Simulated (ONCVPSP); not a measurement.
**An ONCV potential for copper, from input to tests**

Do these settings give a usable potential? It is generated, then checked for transferability, scattering, ghosts and hardness.

Method: ONCVPSP 4.0.1.1 (patched build), PBE, scalar-relativistic.

**1. The atom and the settings**

The settings as typed:

- element: copper (Cu, Z = 29)
- type: optimised norm-conserving Vanderbilt (ONCV)
- frozen core: [Ar]
- valence charge: 11
- reference configuration: 3d10 4s1
- partial waves: 4s: rc 2.45 bohr, ncon 4, nbas 8, qcut 2.7 1/bohr, 1 projector; p scattering state at 0.14 Ha: rc 1.90 bohr, ncon 4, nbas 7, qcut 4.9 1/bohr, 2 projectors, debl 1.7 Ha; 3d: rc 1.45 bohr, ncon 3, nbas 8, qcut 9.2 1/bohr, 2 projectors, debl 3.1 Ha
- local potential: polynomial inside 0.95 bohr (lpopt 5, dvloc0 6 Ha)
- core correction: not asked for

The outer shells as boxes (Hund's rule for the drawing; the calculation is spin-unpolarised):

```
[Ar] core
3d [↑↓][↑↓][↑↓][↑↓][↑↓]
4s [↑ ]
```

The nodes and maxima of the atom's own shells, from an earlier all-electron run, set the scale for the radii.

All-electron outer shells of the reference configuration (PBE, scalar-relativistic, ld1.x):

```
shell  level (eV)  outermost node (bohr)  outermost maximum (bohr)
   3p      -72.14                   0.26                      0.62
   3d       -5.04                      –                      0.60
   4s       -4.61                   0.89                      2.27
   4p       -0.70                   0.97                      3.65
```

**2. Generation**

Input file Cu.dat:

```
# ATOM AND REFERENCE CONFIGURATION
# atsym  z   nc   nv     iexc    psfile
  Cu 29.00    5    2        4      upf
#
#   n    l    f
    1    0    2.00
    2    0    2.00
    2    1    6.00
    3    0    2.00
    3    1    6.00
    3    2   10.00
    4    0    1.00
#
# PSEUDOPOTENTIAL AND OPTIMIZATION
# lmax
    2
#
#   l,   rc,      ep,       ncon, nbas, qcut
    0    2.45    0.00    4    8    2.70
    1    1.90    0.14    4    7    4.90
    2    1.45    0.00    3    8    9.20
#
# LOCAL POTENTIAL
# lloc, lpopt,  rc(5),   dvloc0
    4    5    0.95    6.00
#
# VANDERBILT-KLEINMAN-BYLANDER PROJECTORs
# l, nproj, debl
    0    1    2.60
    1    2    1.70
    2    2    3.10
#
# MODEL CORE CHARGE
# icmod, fcfact, rcfact
    0    0.00    0.00
#
# LOG DERIVATIVE ANALYSIS
# epsh1, epsh2, depsh
   -2.00    5.00    0.02
#
# OUTPUT GRID
# rlmax, drl
    6.00    0.01
#
# TEST CONFIGURATIONS
# ncnf
    4
# nvcnf
#   n    l    f
    2
    3    2   10.00
    4    0    0.00
#
    2
    3    2    9.00
    4    0    0.00
#
    2
    3    2    8.00
    4    0    0.00
#
    2
    3    2   10.00
    4    0    0.50
#
```

Started as:

```console
$ oncvpsp.x < Cu.dat > Cu.out
```

Output in Cu.out (without the consistency checks and plot data):

```text
ONCVPSP  (Optimized Norm-Conservinng Vanderbilt PSeudopotential)
scalar-relativistic version 4.0.1.1, modified

#   n    l    f        energy (Ha)
    1    0    2.00    -3.2527452E+02
    2    0    2.00    -3.9045224E+01
    2    1    6.00    -3.3698282E+01
    3    0    2.00    -4.2152924E+00
    3    1    6.00    -2.6512387E+00
    3    2   10.00    -1.8516466E-01
    4    0    1.00    -1.6941097E-01

Reference configufation results
  iterations    31
  all-electron total energy (Ha)   -1.65484922D+03

Begin loop to  construct optimized pseudo wave functions
and semi-local pseudopoentials for all angular momenta

Calculating optimized projector #   1

 for l=   0

    Fraction of norm inside rc  0.405014
    Optimizing pswf for qcut=   2.71 a_B^-1,  ecut=   3.66 Ha
    Residual kinetic energy error=  1.19D-03 Ha

    Energy error per electron        Cutoff
         Ha          eV             Ha
         0.01000     0.27211        1.90
         0.00100     0.02721        4.02
         0.00010     0.00272       23.79
         0.00001     0.00027       29.73

   Wellstate for l =  1  n =  4
     eigenvalue =   0.1400
     asymptotic potential =   0.6400
     half-point radius =  4.0295

   Wellstate for l =  1  n =  5
     eigenvalue =   1.8400
     asymptotic potential =   2.3400
     half-point radius =  3.1631

Calculating optimized projector #   1

 for l=   1

    Fraction of norm inside rc  0.163296
    Optimizing pswf for qcut=   4.91 a_B^-1,  ecut=  12.06 Ha
    Residual kinetic energy error=  1.44D-04 Ha

    Energy error per electron        Cutoff
         Ha          eV             Ha
         0.01000     0.27211        1.41
         0.00100     0.02721        4.07
         0.00010     0.00272       18.05
         0.00001     0.00027       39.90

Calculating optimized projector #   2

 for l=   1

    Fraction of norm inside rc  0.257886
    Optimizing pswf for qcut=   4.91 a_B^-1,  ecut=  12.06 Ha
    Residual kinetic energy error=  2.65D-02 Ha

    Energy error per electron        Cutoff
         Ha          eV             Ha
         0.01000     0.27211       24.46
         0.00100     0.02721       52.48
         0.00010     0.00272       60.44
         0.00001     0.00027       84.23

   Wellstate for l =  2  n =  5
     eigenvalue =   2.9148
     asymptotic potential =   3.4148
     half-point radius =  2.9478

Calculating optimized projector #   1

 for l=   2

    Fraction of norm inside rc  0.801105
    Optimizing pswf for qcut=   9.19 a_B^-1,  ecut=  42.27 Ha
    Residual kinetic energy error=  1.39D-04 Ha

    Energy error per electron        Cutoff
         Ha          eV             Ha
         0.01000     0.27211       32.64
         0.00100     0.02721       37.75
         0.00010     0.00272       49.05
         0.00001     0.00027      204.94

Calculating optimized projector #   2

 for l=   2

    Fraction of norm inside rc  0.129896
    Optimizing pswf for qcut=   9.19 a_B^-1,  ecut=  42.27 Ha
    Residual kinetic energy error=  7.97D-04 Ha

    Energy error per electron        Cutoff
         Ha          eV             Ha
         0.01000     0.27211       35.02
         0.00100     0.02721       42.16
         0.00010     0.00272      128.94
         0.00001     0.00027      209.65

Construct Vanderbilt / Kleinmman-Bylander projectors

B matrix Hermiticity error, ll=   1
   1   2    8.5744E-05

  Orthonormal projector coefficients  1.0435E+01  1.7989E+00

B matrix Hermiticity error, ll=   2
   1   2   -3.1500E-04

  Orthonormal projector coefficients -8.5644E+00 -2.8465E+00

Pseudoatom total energy  -45.979590

Diagnostic tests using Vanderbilt-Kleinman-Bylander pseudopotentials
  1 or more projectors used as specified by nproj input data

   l    rcore       rmatch      e in        delta e   norm test  slope test

   0   2.4601736   2.5348698  -0.1694110  -0.0000005   0.9999997   1.0000070

   1   1.9021843   1.9599387   0.1400000   0.0000035   1.0000748   1.0000748
   1   1.9021843   1.9599387   1.8400000   0.0000083   1.0001864   1.0001864

   2   1.4532604   1.4973846  -0.1851647  -0.0001305   0.9999919   0.9997954
   2   1.4532604   1.4973846   2.9148353  -0.0005100   1.0002536   1.0002536

 Testing for bound ghosts
   n   l    E NL Schr. Eq   E Basis Diag.   E Cutoff

       0                       -1.021543     30.88  WARNING - GHOST(-)
   1   0       -0.169411       -0.165950     30.88

   2   1       -0.025617        0.053805     60.66

   3   2       -0.185295       -0.181826    163.22

 Testing for highly-localized positive-energy ghosts
       l    <radius>/rc     E Basis Diag.   E Cutoff

       1        0.839933        3.679205     60.66  WARNING - GHOST(+)

Test configuration 0

   n   l     f        eae           eps        diff
   1   0  2.0000 -325.27451999
   2   0  2.0000  -39.04522397
   2   1  6.0000  -33.69828223
   3   0  2.0000   -4.21529237
   3   1  6.0000   -2.65123870
   3   2 10.0000   -0.18516466   -0.18529520   -1.31D-04
   4   0  1.0000   -0.16941097   -0.16941145   -4.86D-07

    Total energies and differences
      AE_ref= -1.65484922D+03  AE_tst= -1.65484922D+03  dif=  0.00D+00
      PS_ref= -4.59795905D+01  PS_tst= -4.59795905D+01  dif= -4.93D-12
      PSP excitation error=  4.93D-12

Test configuration 1

   n   l     f        eae           eps        diff
   1   0  2.0000 -325.59186900
   2   0  2.0000  -39.35290449
   2   1  6.0000  -34.00678728
   3   0  2.0000   -4.53200588
   3   1  6.0000   -2.96913099
   3   2 10.0000   -0.50194273   -0.50209961   -1.57D-04

    Total energies and differences
      AE_ref= -1.65484922D+03  AE_tst= -1.65454971D+03  dif=  3.00D-01
      PS_ref= -4.59795905D+01  PS_tst= -4.56806965D+01  dif=  2.99D-01
      PSP excitation error=  6.19D-04

Test configuration 2

   n   l     f        eae           eps        diff
   1   0  2.0000 -326.21755518
   2   0  2.0000  -39.99094519
   2   1  6.0000  -34.64342349
   3   0  2.0000   -5.15541721
   3   1  6.0000   -3.58743895
   3   2  9.0000   -1.08881248   -1.08906947   -2.57D-04

    Total energies and differences
      AE_ref= -1.65484922D+03  AE_tst= -1.65376575D+03  dif=  1.08D+00
      PS_ref= -4.59795905D+01  PS_tst= -4.48964568D+01  dif=  1.08D+00
      PSP excitation error=  3.35D-04

Test configuration 3

psatom: WARNING lschvkbb convergence error n,l,iter=   3   2   3
ea(ii),et,emin,emax -1.852952E-01 -2.038247E-01 -2.038247E-01 -2.038247E-01
run_config: WARNING for fully non-local PS atom, stg. 1
 WARNING no output for configuration 4

Test configuration 4

   n   l     f        eae           eps        diff
   1   0  2.0000 -325.42463590
   2   0  2.0000  -39.19106666
   2   1  6.0000  -33.84449351
   3   0  2.0000   -4.36527124
   3   1  6.0000   -2.80180085
   3   2 10.0000   -0.33555824   -0.33578847   -2.30D-04
   4   0  0.5000   -0.29759291   -0.29708941    5.03D-04

    Total energies and differences
      AE_ref= -1.65484922D+03  AE_tst= -1.65473295D+03  dif=  1.16D-01
      PS_ref= -4.59795905D+01  PS_tst= -4.58634739D+01  dif=  1.16D-01
      PSP excitation error=  1.59D-04
```

It took 2.6 s on 1 thread of Neoverse-V2, shared host.

All-electron and pseudo partial waves u(r) = r·R(r), from the program's wave files:

```
r (bohr)    4s AE   4s PS
   0.123   0.1292  0.0268
   0.245   0.0630  0.0535
   0.368  -0.1436  0.0810
   0.490  -0.2461  0.1103
   0.613  -0.2318  0.1433
   0.735  -0.1463  0.1805
   0.858  -0.0297  0.2219
   0.980   0.0910  0.2653
   1.103   0.2046  0.3099
   1.225   0.3034  0.3538
   1.348   0.3873  0.3976
   1.470   0.4551  0.4411
   1.593   0.5092  0.4846
   1.715   0.5503  0.5258
   1.838   0.5807  0.5624
   1.960   0.6013  0.5909
   2.083   0.6141  0.6098
   2.205   0.6200  0.6189
   2.328   0.6202  0.6201
   2.450   0.6158  0.6158
   2.573   0.6074  0.6074
   2.695   0.5960  0.5960
   2.818   0.5820  0.5820
   2.940   0.5661  0.5661
   3.063   0.5486  0.5486
   3.185   0.5301  0.5301
```

**3. The configuration tests of the same run**

1 test gave no usable energy difference (3d8 4s0).

Excitation and ionisation energies from 3d10 4s1, with the error of the potential.

```csv
valence configuration,charge,ΔE all-electron (eV),error AE − PS (meV)
3d10 4s0,+1,8.150,+17
3d9 4s0,+2,29.483,+9.1
3d10 4s0.5,+0.5,3.164,+4.3
```

**4. Does it scatter like the atom?**

Taken from the files of the generation run. The phase is arctan(r·R′/R) of the radial function R, unwrapped, with energies in Ha. A pole is an energy at which the radial function vanishes at the test radius. The pseudo phase is shifted by a multiple of π to meet the all-electron one at the reference energy. Levels narrower than the energy grid can be missing from the poles. The last column is the largest difference on the grid between −0.5 and +0.5 Ha.

| channel | radius (bohr) | reference (Ha) | poles AE | poles PS | window around the reference with phases within 0.05 rad (Ha) | largest difference near zero (rad) |
| --- | --- | --- | --- | --- | --- | --- |
| s | 2.49 | -0.17 | 0.76 | -1.02, 0.75, 4.11 | -0.9 to 1.7 | 0.003 |
| p | 1.93 | 0.14 | 3.02 | 2.87, 4.37 | below 3.1 | 0.004 |
| d | 1.47 | -0.19 | 0.34 | 0.35 | the whole range | 0.000 |

Phases (rad) along the scan:

```
E (Ha)    p AE    p PS    d AE    d PS
 -1.98   1.259   1.225   1.068   1.069
 -1.62   1.199   1.178   0.972   0.973
 -1.26   1.125   1.111   0.802   0.804
 -0.90   1.018   1.009   0.430   0.432
 -0.54   0.841   0.835  -0.404  -0.404
 -0.18   0.509   0.508  -1.152  -1.153
  0.18  -0.078  -0.078  -1.481  -1.480
  0.54  -0.693  -0.695  -1.656  -1.655
  0.90  -1.053  -1.055  -1.783  -1.782
  1.26  -1.245  -1.246  -1.902  -1.901
  1.62  -1.359  -1.359  -2.039  -2.038
  1.98  -1.435  -1.435  -2.226  -2.225
  2.34  -1.491  -1.493  -2.512  -2.511
  2.70  -1.536  -1.544  -2.950  -2.950
  3.06  -1.575  -1.610  -3.466  -3.466
  3.42  -1.611  -1.962  -3.866  -3.866
  3.78  -1.647  -4.597  -4.116  -4.114
  4.14  -1.688  -4.686  -4.272  -4.269
  4.50  -1.737  -4.725  -4.376  -4.372
  4.86  -1.803  -4.752  -4.449  -4.445
```

**5. Plane-wave cutoff and ghosts**

From the same output: the cutoffs (Ha) at which the residual kinetic energy of the hardest occupied pseudo-wave falls to 1 and 0.1 mHa per electron are 38 Ha and 49 Ha.

The program's own ghost test: GHOST(-) flagged for s at -27.8 eV; GHOST(+) flagged for p at 100.1 eV.

Cutoff (Ha) at which the first wave of each channel reaches a given error (Ha per electron):

```
  error     s     p      d
1.0e-02   1.9   1.4   32.6
3.2e-03   2.9   2.0   35.4
1.0e-03   4.0   4.1   37.7
3.2e-04  10.8   6.2   40.1
1.0e-04  23.8  18.0   49.0
3.2e-05  27.2  35.2  124.8
1.0e-05  29.7  39.9  204.9
```

**6. Outcome**

```
                                                quantity                                    value
  cutoffs for 1 and 0.1 mHa per electron, occupied waves                          38 Ha and 49 Ha
                                            bound ghosts                           s at -27.80 eV
                                          GHOST(+) flags                              p at 100 eV
                            largest test error (AE − PS)  +17 meV, for 3d10 4s0 (1 test unsolved)
largest phase difference near zero energy, channels read                                0.004 rad
```

It has a bound ghost (s), a state that the atom doesn't have, and that rules the file out. The worst unpolarised test, 3d10 4s0, is off by 17 meV on 8.2 eV; by total energies transferability rates as good where solved. Atomic tests can pass in spite of a ghost, since they solve only for the levels asked. Of the tests 1 gave no usable energy difference, which is a warning in itself. The potential is hard: the looser tolerance needs 38 Ha. At the looser tolerance the 3d wave is the slowest; 4s needs 4 Ha. Near zero energy the phases of the channels with partial waves agree within 0.004 rad. The program also flags highly localised states, GHOST(+) (p).
